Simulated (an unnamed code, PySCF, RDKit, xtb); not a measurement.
**Which structure has the formula AlSi2HBrCl?**

Given the formula AlSi2HBrCl and nothing else, which arrangement of the atoms is the most stable in the gas at 298.15 K, and what are its properties?

The funnel: GFN2-xTB relaxations, single points with a density functional, relaxations at B3LYP-D3(BJ)/def2-SVP, harmonic vibrations, and a last energy at a higher level. All values are calculated.

5 further runs of the same task are left out: 1 that didn't finish, 4 set aside as unsound or not needed.

## 1. Candidates

All bonding patterns within simple valence rules are listed by program: one Lewis structure each, at most two rings and one unusual centre or charged pair. O–O, O–halogen and N–halogen bonds and N–N–N chains are not drawn. That gives 48 candidates.

c007 Cl[Si@@H]1[Si][Al]1[Br]; c023 [Cl][Al]1[Si][Si@@H]1Br; c041 [Si]=[SiH][Al]([Cl])[Br]; c103 [Al]/[Si](Br)=[SiH]/Cl; c110 [AlH+]/[Si-]=[Si](\Cl)Br; c118 [SiH]#[Si-](Br)[Al+][Cl]; c142 Cl[Si]1=[SiH][Al]1[Br]; c149 [Al]/[SiH]=[Si](/Cl)Br (triplet); c167 Cl[Si]#[Si][AlH][Br]; c208 [Al]/[Si](Br)=[SiH]\Cl; c221 [Cl][Al]1[Si][Si@@H]1Br (triplet); c260 [Cl][AlH][Si]#[Si]Br; c293 [Cl][Al+]/[Si-]=[SiH]/Br; c297 [Cl][Al@@H-]1[Si+]=[Si]1Br; c320 [Al]/[Si](Cl)=[SiH]/Br; c328 [Si]=[Si](Cl)[AlH][Br] (triplet); c330 [Si]=[Si](Br)[AlH][Cl]; c367 [Al]/[Si](Br)=[SiH]/Cl (triplet); c375 Cl[Si@@H]1[Si][Al]1[Br] (triplet); c439 [Si]=[Si](Cl)[AlH][Br]; c453 [Cl][Al@-]1([Br])[Si+]=[SiH]1; c482 Cl[Si@@H]1[Al+][Si-]1Br; c497 [Al]/[Si](Cl)=[SiH]\Br (triplet); c507 Cl[Si@]1(Br)[Al+][SiH-]1; c520 [Cl][Al+]/[Si-]=[SiH]\Br; c523 [Al]/[SiH]=[Si](\Cl)Br; c553 [Cl][Al]1[SiH]=[Si]1Br; c570 [Cl][Al+][SiH-]#[Si]Br; c572 Cl/[SiH]=[Si-]/[Al+][Br]; c603 [SiH]#[Si-](Cl)[Al+][Br]; c614 Cl[Si]1=[Si+][Al@@H-]1[Br]; c621 Cl/[SiH]=[Si-]\[Al+][Br]; c622 [Al]/[Si](Br)=[SiH]\Cl (triplet); c625 Cl[Si]1=[Si](Br)[AlH]1; c631 Cl[Si@]1(Br)[AlH][Si]1; c662 Cl[Si@]1(Br)[AlH][Si]1 (triplet); c721 [AlH+][Si-](Br)#[Si]Cl; c798 [Al]/[Si](Cl)=[SiH]/Br (triplet); c804 [Si]=[SiH][Al]([Cl])[Br] (triplet); c840 Cl[Si-]1[Al+][Si@@H]1Br; and 8 more.

Candidates are built by distance geometry, with a force field where one applies, in up to four conformers (letters a to d). 6 starts with atoms placed at random are added, to find patterns that the rules miss.

## 2. Search with GFN2-xTB

All 66 starts are relaxed the same way. One of them, c520a (enumerated, embedded by distance geometry and UFF), in full:

File start.xyz:

```xyz
6
c520a
Al    -2.238210     3.157571     1.300781
Br     2.036700     3.640629     1.846878
Cl    -3.663245     4.751095     1.913164
Si    -0.730117     1.510910     0.599593
Si     1.259413     1.741384     0.899633
H      2.214800     0.698787     0.466185
```

Started as:

```
$ xtb start.xyz --gfn 2 --opt
```

Output (excerpt; [...] marks lines left out):

```text
* xtb version 6.7.1
[...]
          :  # basis functions                  51          :
[...]
          :  # electrons                        26          :
[...]
          :  Hamiltonian                  GFN2-xTB          :
[...]
          :  net charge                          0          :
          :  unpaired electrons                  0          :
[...]
   *** convergence criteria satisfied after 21 iterations ***
[...]
   *** GEOMETRY OPTIMIZATION CONVERGED AFTER 35 ITERATIONS ***
[...]
   *** convergence criteria satisfied after 3 iterations ***
[...]
         ::                     SUMMARY                     ::
         :::::::::::::::::::::::::::::::::::::::::::::::::::::
         :: total energy             -13.737406046059 Eh    ::
         :: gradient norm              0.000425643020 Eh/a0 ::
         :: HOMO-LUMO gap              1.552127984893 eV    ::
         ::.................................................::
         :: SCC energy               -13.785765172098 Eh    ::
         :: -> isotropic ES            0.033272753137 Eh    ::
         :: -> anisotropic ES         -0.010405690945 Eh    ::
         :: -> anisotropic XC         -0.030751043761 Eh    ::
         :: -> dispersion             -0.007121293967 Eh    ::
         :: repulsion energy           0.048359126039 Eh    ::
         :: add. restraining           0.000000000000 Eh    ::
         :: total charge              -0.000000000000 e     ::
         :::::::::::::::::::::::::::::::::::::::::::::::::::::
[...]
        13        2.0000           -0.3014114              -8.2018 (HOMO)
        14                         -0.2443717              -6.6497 (LUMO)
[...]
          | TOTAL ENERGY              -13.737406046059 Eh   |
          | GRADIENT NORM               0.000425643020 Eh/α |
          | HOMO-LUMO GAP               1.552127984893 eV   |
           -------------------------------------------------
[...]
```

## 3. Distinct minima at GFN2-xTB

66 of the 66 relaxations converged; 19 ended on a minimum already found. 47 distinct structures remain, the lowest 22 here:

```tsv
label	start	SMILES after	spin	energy (kcal/mol)	note
c330a	drawn	[Si][Si][AlH]([Cl])[Br] ‡	singlet	0.0	bonds changed
c439a	drawn	[Si][Si][AlH]([Cl])[Br] ‡	singlet	2.5	bonds changed
c047	random	[Cl][AlH]1([Br])[Si][Si]1 ‡	singlet	3.4	
c631a	drawn and random	[Cl][AlH]1([Br])[Si][Si]1 ‡	singlet	4.8	bonds changed
c453a	drawn	[Cl][Al]1([Br])[Si][SiH]1 ‡	singlet	5.6	
c520a	drawn	[Cl][Al]1([Br])[Si][SiH]1 ‡	singlet	8.2	bonds changed
c866a	drawn	[Si][Si][AlH]([Cl])[Br] ‡	triplet	8.7	bonds changed
c866b	drawn	[Si][Si][AlH]([Cl])[Br] ‡	triplet	8.7	bonds changed
c621a	drawn	[Cl][Al]1([Br])[Si][SiH]1 ‡	singlet	8.7	bonds changed
c328b	drawn	[Si][Si][AlH]([Cl])[Br] ‡	triplet	8.7	bonds changed
c328a	drawn	[Si][Si][AlH]([Cl])[Br] ‡	triplet	8.7	bonds changed
c570a	drawn	[Cl][Al]1([Br])[Si][SiH]1 ‡	singlet	10.2	bonds changed
c978a	drawn and random	[Cl][Al]1([Br])[Si][SiH]1 ‡	singlet	11.5	bonds changed
c875a	drawn	[Cl][Si]1[Si][AlH]1[Br] ‡	singlet	16.6	bonds changed
c482a	drawn	[Cl][AlH]1[Si][Si]1[Br] ‡	singlet	18.4	bonds changed
c110a	drawn	[Cl][AlH]1[Si][Si]1[Br] ‡	singlet	19.1	bonds changed
c320a	drawn	[SiH]#[Si][Al]([Cl])[Br]	singlet	22.0	bonds changed
c118a	drawn	[SiH]#[Si][Al]([Cl])[Br]	singlet	22.0	bonds changed
c993a	drawn	[Cl][Al]1([Br])[Si][SiH]1 ‡	triplet	24.6	bonds changed
c375a	drawn	[Cl][Al]1([Br])[Si][SiH]1 ‡	triplet	24.6	bonds changed
c260a	drawn	[Cl][AlH][Si]#[Si]Br	singlet	25.0	
c023a	drawn	[Cl][Al]1[Si][Si@@H]1Br	singlet	27.7
```

‡ marks the bonded skeleton alone, with all bonds drawn single: no Lewis structure was assigned that passes a check against the bond lengths.

GFN2-xTB has no spin polarisation, so it can't rank spin states and is rough for open shells.

## 4. Single points on the low minima

A choice of the minima (the low ones first, few conformers of a pattern, up to a cap) and the lowest that fell apart get a single point at r2SCAN-D4/def2-SVP on the tight-binding geometry, and one at HF/STO-3G for comparison. The lowest singlets are also tried as triplets at the same geometry (label ending in t). Within 30 kcal/mol but not screened, among others: c621a, c328b, c328a, c570a, c978a, c023a, c293a. The first, c330a:

File input.yaml:

```yaml
crystal:
  periodic: [false, false, false]
  atoms:
    - {symbol: Al, position_ang: [0.760736, 2.286491, 1.115063]}
    - {symbol: Br, position_ang: [-1.133592, 0.921000, 1.296926]}
    - {symbol: Cl, position_ang: [2.001673, 2.297806, 2.741131]}
    - {symbol: Si, position_ang: [-3.258267, 4.069889, 1.117817]}
    - {symbol: Si, position_ang: [-1.052589, 3.963815, 1.009356]}
    - {symbol: H, position_ang: [1.483981, 1.911590, -0.203571]}
basis:
  gaussian:
    orbitals: def2-SVP
hamiltonian:
  xc: r2scan
  dispersion: d4
scf:
  lower_state_search: off
output:
  orbitals: {seedname: orbitals}
```

Started as:

```
$ dft run input.yaml --threads 2 --pin off --max-ram 4350MiB --events-out events.jsonl --progress --plain --runs-dir runs
```

Output (excerpt; [...] marks lines left out):

```text
Warning: RAYON_NUM_THREADS=2 ignored (pool sized by the plan → 2); use --threads N
Functional definition: r2SCAN
  name "r2SCAN"
[...]
1183 factors; their error is unknown
[...]
mean field -104914.80870658 eV, -3855.5481061553 hartree, gradient 3.4e-6 eV, S^2 0.000000; 0 other end points of the search recorded, 0 dependent functions left out
reference -104914.80871729 eV, -3855.5481065488 hartree; 47, 47 occupied and 62, 62 virtual orbitals, 1183 factors
Total energy: -104914.87370026 eV, -3855.5504946289 hartree
Checks for a lower state left out: stability, starts, cluster_reference, orbital_swaps, neighbouring_geometries, increment
```

Run time: 1.6 s. Hardware: 2 threads of Intel Xeon Platinum 8375C at 2.90GHz (Ice Lake), shared host.

Relative energies in kcal/mol, each column from its lowest structure that stays in one piece:

```tsv
label	SMILES	spin	GFN2-xTB	HF/STO-3G	r2SCAN-D4/def2-SVP
c520a	[Cl][Al]1([Br])[Si][SiH]1 ‡	singlet	8.2	15.6	0.0
c453a	[Cl][Al]1([Br])[Si][SiH]1 ‡	singlet	5.6	15.4	3.1
c375a	[Cl][Al]1([Br])[Si][SiH]1 ‡	triplet	24.6	1.4	16.7
c993a	[Cl][Al]1([Br])[Si][SiH]1 ‡	triplet	24.6	1.7	16.7
c320a	[SiH]#[Si][Al]([Cl])[Br]	singlet	22.0	23.6	21.0
c118a	[SiH]#[Si][Al]([Cl])[Br]	singlet	22.0	25.9	22.4
c110a	[Cl][AlH]1[Si][Si]1[Br] ‡	singlet	19.1	36.9	25.5
c875a	[Cl][Si]1[Si][AlH]1[Br] ‡	singlet	16.6	46.1	26.1
c482a	[Cl][AlH]1[Si][Si]1[Br] ‡	singlet	18.4	27.0	33.5
c320at	[SiH]#[Si][Al]([Cl])[Br]	triplet	–	–	35.4
c866a	[Si][Si][AlH]([Cl])[Br] ‡	triplet	8.7	0.2	37.0
c866b	[Si][Si][AlH]([Cl])[Br] ‡	triplet	8.7	0.0	37.1
c047	[Cl][AlH]1([Br])[Si][Si]1 ‡	singlet	3.4	32.0	39.8
c260a	[Cl][AlH][Si]#[Si]Br	singlet	25.0	33.4	41.2
c631a	[Cl][AlH]1([Br])[Si][Si]1 ‡	singlet	4.8	18.0	42.3
c330a	[Si][Si][AlH]([Cl])[Br] ‡	singlet	0.0	28.5	43.5
c439a	[Si][Si][AlH]([Cl])[Br] ‡	singlet	2.5	29.6	51.7
c226	[BrH].[Si][Al]([Si])[Cl] ‡	singlet	90.7	182.9	121.6
```

‡ marks the bonded skeleton alone, with all bonds drawn single: no Lewis structure was assigned that passes a check against the bond lengths.

Measured from c520a, GFN2-xTB misplaces c439a by 57 kcal/mol against r2SCAN-D4/def2-SVP, so minima dropped on its energies alone could hide the lowest isomer.

## 5. Relaxing the best candidates

4 candidates are relaxed at B3LYP-D3(BJ)/def2-SVP (chosen among the lowest in one piece, with other spins of them). The first, c520a:

File input.yaml:

```yaml
basis:
  gaussian: {orbitals: def2-SVP}
crystal:
  periodic: [false, false, false]
  atoms:
    - {symbol: Al, position_ang: [-0.783642, 3.199571, 1.428072]}
    - {symbol: Br, position_ang: [1.127984, 4.390551, 2.058673]}
    - {symbol: Cl, position_ang: [-2.308952, 4.503584, 1.956568]}
    - {symbol: Si, position_ang: [-1.677254, 1.159405, 0.439720]}
    - {symbol: Si, position_ang: [0.514938, 1.149092, 0.544413]}
    - {symbol: H, position_ang: [2.006267, 1.098173, 0.598788]}
hamiltonian: {xc: {name: B3LYP}, dispersion: d3bj}
magnetization: {spin_polarized: false, initial_magnetization: 0}
relax: {f_tol: 0.003}
scf: {lower_state_search: "off"}
```

Started as:

```
$ dft run input.yaml --threads 2 --pin off --max-ram 4350MiB --events-out events.jsonl --progress --plain --runs-dir runs
```

Output (excerpt; [...] marks lines left out):

```text
Warning: RAYON_NUM_THREADS=2 ignored (pool sized by the plan → 2); use --threads N
[...]
Functional definition: B3LYP
  name "B3LYP"
[...]
1075 factors; integrals over basis functions are off by at most 2.9e-4 eV
[...]
mean field -104922.02618281 eV, -3855.8133435146 hartree, gradient 2.7e-6 eV, S^2 0.000000; 0 other end points of the search recorded, 0 dependent functions left out
[...]
Atom 2 at    -2.444452     4.580760     1.989303 Å, force    -0.000197    -0.000617    -0.000067 eV/Å
Atom 3 at    -1.568621     1.136635     0.433058 Å, force    -0.000979     0.001449     0.000478 eV/Å
Atom 4 at     0.538433     1.245035     0.590857 Å, force     0.001963    -0.000678    -0.000192 eV/Å
Atom 5 at     2.027896     1.134321     0.617594 Å, force    -0.000688     0.000928     0.000585 eV/Å
Dipole moment:     0.231959    -0.427106    -0.185773 e Å
Checks for a lower state left out: stability, starts, cluster_reference, orbital_swaps, neighbouring_geometries, increment
```

Wall time 15 s (2 threads of Intel Xeon Platinum 8375C at 2.90GHz (Ice Lake), shared host).

Energy change by step (eV): 0.0000, -0.1844, -0.1931, -0.1947, -0.1974, -0.1981, -0.1982.

After the run. Bond lengths: Al1–Br2 2.311 Å, Al1–Cl3 2.110 Å, Al1–Si4 2.462 Å, Si4–Si5 2.116 Å, Si5–H6 1.494 Å. Angles: Br2–Al1–Cl3 112.5°, Br2–Al1–Si4 131.6°, Cl3–Al1–Si4 115.9°, Al1–Si4–Si5 69.3°, Si4–Si5–H6 172.1°.

## 6. The relaxed candidates

```tsv
label	spin	r2SCAN-D4/def2-SVP (kcal/mol)	B3LYP-D3(BJ)/def2-SVP, relaxed (kcal/mol)	time	note
c453a	singlet	3.1	0.0	45 s	
c520a	singlet	0.0	0.1	15 s	
c993a	triplet	16.7	18.0	68 s	same minimum as c375a
c375a	triplet	16.7	18.0	62 s
```

c453a: Bond lengths: Al1–Br2 2.298 Å, Al1–Cl3 2.111 Å, Al1–Si4 2.478 Å, Si4–Si5 2.114 Å, Si5–H6 1.494 Å. Angles: Br2–Al1–Cl3 113.7°, Br2–Al1–Si4 132.5°, Cl3–Al1–Si4 113.7°, Al1–Si4–Si5 68.6°, Si4–Si5–H6 174.5°.

c520a: Bond lengths: Al1–Br2 2.311 Å, Al1–Cl3 2.110 Å, Al1–Si4 2.462 Å, Si4–Si5 2.116 Å, Si5–H6 1.494 Å. Angles: Br2–Al1–Cl3 112.5°, Br2–Al1–Si4 131.6°, Cl3–Al1–Si4 115.9°, Al1–Si4–Si5 69.3°, Si4–Si5–H6 172.1°.

c993a: Bond lengths: Al1–Br2 2.279 Å, Al1–Cl3 2.115 Å, Al1–Si5 2.535 Å, Si4–Si5 2.263 Å, Si4–H6 1.509 Å. Angles: Br2–Al1–Cl3 118.2°, Br2–Al1–Si5 114.1°, Cl3–Al1–Si5 123.2°, Al1–Si5–Si4 64.1°, Si5–Si4–H6 129.8°.

c375a: Bond lengths: Al1–Br2 2.278 Å, Al1–Cl3 2.115 Å, Al1–Si5 2.534 Å, Si4–Si5 2.263 Å, Si4–H6 1.509 Å. Angles: Br2–Al1–Cl3 118.1°, Br2–Al1–Si5 114.1°, Cl3–Al1–Si5 123.2°, Al1–Si5–Si4 64.1°, Si5–Si4–H6 129.7°.

## 7. Harmonic analysis of the finalists

The lowest few in one piece go on as finalists. Harmonic vibrations at B3LYP-D3(BJ)/def2-SVP test each finalist and give the zero-point energy and the thermal terms. The first, c453a:

File input.yaml:

```yaml
crystal:
  periodic: [false, false, false]
  atoms:
    - symbol: Al
      position_ang: [-1.164584, 2.441211, 1.296055]
    - symbol: Br
      position_ang: [-1.092441, 3.674619, -0.641864]
    - symbol: Cl
      position_ang: [-3.036602, 2.498294, 2.270371]
    - symbol: Si
      position_ang: [0.492444, 0.973894, 2.411153]
    - symbol: Si
      position_ang: [1.439834, 2.451217, 1.233490]
    - symbol: H
      position_ang: [2.217546, 3.491965, 0.495516]
basis:
  gaussian:
    orbitals: def2-SVP
hamiltonian:
  xc: {name: B3LYP}
  dispersion: d3bj
scf:
  lower_state_search: "off"
phonons: {}
```

Started as:

```
$ dft run input.yaml --threads 2 --pin off --max-ram 4350MiB --events-out events.jsonl --progress --plain --runs-dir runs
```

Output (excerpt; [...] marks lines left out):

```text
Warning: RAYON_NUM_THREADS=2 ignored (pool sized by the plan → 2); use --threads N
[... 2 set-up lines as earlier in the session ...]
[...]
1074 factors; integrals over basis functions are off by at most 2.1e-4 eV
[...]
mean field -104922.22504237 eV, -3855.8206514686 hartree, gradient 5.1e-6 eV, S^2 0.000000; 0 other end points of the search recorded, 0 dependent functions left out
[...]
Atom 4 at     1.439834     2.451217     1.233490 Å, force    -0.000431     0.000074     0.000952 eV/Å
Atom 5 at     2.217546     3.491965     0.495516 Å, force     0.000139    -0.000163    -0.000195 eV/Å
Dipole moment:     0.527680    -0.081511     0.008557 e Å
Vibrations: 26.11 59.15 121.82 154.48 206.08 252.59 287.80 411.00 493.82 563.67 607.43 2197.66 cm⁻¹, zero-point energy 0.333618 eV
Checks for a lower state left out: stability, starts, cluster_reference, orbital_swaps, neighbouring_geometries, increment
```

Wall time 67 s (2 threads of Intel Xeon Platinum 8375C at 2.90GHz (Ice Lake), shared host).

## 8. c520a is a saddle point: moving off it

The lowest mode of c520a is imaginary, 22i cm⁻¹. The structure is pushed 0.25 Å along it and relaxed again.

File input.yaml:

```yaml
crystal:
  periodic: [false, false, false]
  atoms:
    - {symbol: Al, position_ang: [-0.867232, 3.270818, 1.434896]}
    - {symbol: Br, position_ang: [1.213117, 4.137666, 1.928309]}
    - {symbol: Cl, position_ang: [-2.453337, 4.561686, 2.031821]}
    - {symbol: Si, position_ang: [-1.563084, 1.166435, 0.352017]}
    - {symbol: Si, position_ang: [0.532345, 1.210315, 0.682464]}
    - {symbol: H, position_ang: [2.016303, 1.039940, 0.840403]}
basis:
  gaussian:
    orbitals: def2-SVP
relax:
  f_tol: 0.003
hamiltonian:
  xc: {name: B3LYP}
  dispersion: d3bj
scf:
  lower_state_search: "off"
```

Started as:

```
$ dft run input.yaml --threads 2 --pin off --max-ram 4350MiB --events-out events.jsonl --progress --plain --runs-dir runs
```

Output (excerpt; [...] marks lines left out):

```text
Warning: RAYON_NUM_THREADS=2 ignored (pool sized by the plan → 2); use --threads N
[...]
[... 2 set-up lines as earlier in the session ...]
[...]
1073 factors; integrals over basis functions are off by at most 5.6e-4 eV
[...]
mean field -104922.21566377 eV, -3855.8203068114 hartree, gradient 3.5e-6 eV, S^2 0.000000; 0 other end points of the search recorded, 0 dependent functions left out
[...]
Atom 2 at    -2.415388     4.345887     2.287671 Å, force     0.000467    -0.001338    -0.000892 eV/Å
Atom 3 at    -1.525039     1.299732     0.112742 Å, force     0.000937    -0.000152     0.000268 eV/Å
Atom 4 at     0.499732     1.167087     0.704049 Å, force    -0.000621     0.000282     0.000145 eV/Å
Atom 5 at     1.912717     0.931780     1.129324 Å, force    -0.000702     0.000377    -0.000258 eV/Å
Dipole moment:     0.211471    -0.448659    -0.201850 e Å
Checks for a lower state left out: stability, starts, cluster_reference, orbital_swaps, neighbouring_geometries, increment
```

Wall time 40 s (2 threads of Intel Xeon Platinum 8375C at 2.90GHz (Ice Lake), shared host).

The energy changes by -0.11 kcal/mol.

## 9. Thermal terms of the finalists

At 298.15 K and 1 atm, ideal gas, rigid rotor and harmonic oscillator:

```tsv
label	SMILES	spin	point group	lowest mode (cm⁻¹)	zero-point (kcal/mol)	G − E (kcal/mol)
c453a	[Cl][Al]1([Br])[Si][SiH]1 ‡	singlet	C1	26	7.7	-15.7
c375a	[Cl][Al]1([Br])[Si][SiH]1 ‡	triplet	C1	67	7.2	-16.6
```

Chiral structures get −RT ln 2 for their mirror image.

‡ marks the bonded skeleton alone, with all bonds drawn single: no Lewis structure was assigned that passes a check against the bond lengths.

## 10. Energies at the top level

Single points at CCSD(T)/def2-SVP on the refined geometries decide the order.

c453a, CCSD(T)/def2-SVP:

File input.yaml:

```yaml
crystal:
  periodic: [false, false, false]
  atoms:
    - symbol: Al
      position_ang: [-1.164584, 2.441211, 1.296055]
    - symbol: Br
      position_ang: [-1.092441, 3.674619, -0.641864]
    - symbol: Cl
      position_ang: [-3.036602, 2.498294, 2.270371]
    - symbol: Si
      position_ang: [0.492444, 0.973894, 2.411153]
    - symbol: Si
      position_ang: [1.439834, 2.451217, 1.233490]
    - symbol: H
      position_ang: [2.217546, 3.491965, 0.495516]
basis:
  gaussian:
    orbitals: def2-SVP
correlation:
  method: ccsd_t
  frozen_orbitals: {Cl: 5, Br: 9, Si: 5, Al: 5, H: 0}
```

Started as:

```
$ dft run input.yaml --threads 2 --pin off --max-ram 4350MiB --events-out events.jsonl --progress --plain --runs-dir runs
```

Output (excerpt; [...] marks lines left out):

```text
Warning: RAYON_NUM_THREADS=2 ignored (pool sized by the plan → 2); use --threads N
Functional definition: HF
  name "HF"
[...]
1005 factors; integrals over basis functions are off by at most 8.8e-4 eV
[...]
mean field -104807.89222453 eV, -3851.6189979107 hartree, gradient 2.4e-6 eV, S^2 0.000000; 0 other end points of the search recorded, 0 dependent functions left out; unrestricted orbitals would lower it
29 core orbitals not correlated: weight in the atoms' cores, before any rotation towards them, 1.000 or more for the frozen orbitals, at most 0.000 for the correlated occupied ones
reference -104807.89222453 eV, -3851.6189979107 hartree; 18, 18 occupied and 62, 62 virtual orbitals, 1005 factors
second order -16.43824759 eV of doubles, -0.00000000 eV of singles
cycle   1  -16.85239963 eV  change   -4.1e-1 eV  update   1.1e-1
[...]
cycle  12  -17.39132900 eV  change   -1.5e-5 eV  update   1.4e-5
perturbative correction -0.66955986 eV, -0.0246058711 hartree
Total energy: -104825.95311339 eV, -3852.2827233341 hartree
```

Run time: 6.6 s. Hardware: 2 threads of Intel Xeon Platinum 8375C at 2.90GHz (Ice Lake), shared host.

## 11. c453a at MP2/def2-TZVPP

File input.yaml:

```yaml
basis:
  gaussian: {orbitals: def2-TZVPP}
crystal:
  periodic: [false, false, false]
  atoms:
    - {symbol: Al, position_ang: [-1.164584, 2.441211, 1.296055]}
    - {symbol: Br, position_ang: [-1.092441, 3.674619, -0.641864]}
    - {symbol: Cl, position_ang: [-3.036602, 2.498294, 2.270371]}
    - {symbol: Si, position_ang: [0.492444, 0.973894, 2.411153]}
    - {symbol: Si, position_ang: [1.439834, 2.451217, 1.233490]}
    - {symbol: H, position_ang: [2.217546, 3.491965, 0.495516]}
correlation: {method: mp2, frozen_orbitals: {Cl: 5, Br: 9, Si: 5, Al: 5, H: 0}}
```

Started as:

```
$ dft run input.yaml --threads 2 --pin off --max-ram 4350MiB --events-out events.jsonl --progress --plain --runs-dir runs
```

Output (excerpt; [...] marks lines left out):

```text
Warning: RAYON_NUM_THREADS=2 ignored (pool sized by the plan → 2); use --threads N
[... 2 set-up lines as earlier in the session ...]
[...]
1408 factors; integrals over basis functions are off by at most 8.1e-4 eV
[...]
mean field -104828.52788717 eV, -3852.3773445253 hartree, gradient 3.8e-6 eV, S^2 0.000000; 0 other end points of the search recorded, 0 dependent functions left out; unrestricted orbitals would lower it
29 core orbitals not correlated: weight in the atoms' cores, before any rotation towards them, 1.000 or more for the frozen orbitals, at most 0.000 for the correlated occupied ones
reference -104828.52788717 eV, -3852.3773445253 hartree; 18, 18 occupied and 183, 183 virtual orbitals, 1408 factors
second order -20.69541841 eV of doubles, -0.00000000 eV of singles
Total energy: -104849.22330558 eV, -3853.1378871240 hartree
```

Run time: 7.2 s. Hardware: 2 threads of Intel Xeon Platinum 8375C at 2.90GHz (Ice Lake), shared host; peak memory 0.66 GiB.

(Part 1 of 2 ends here.)
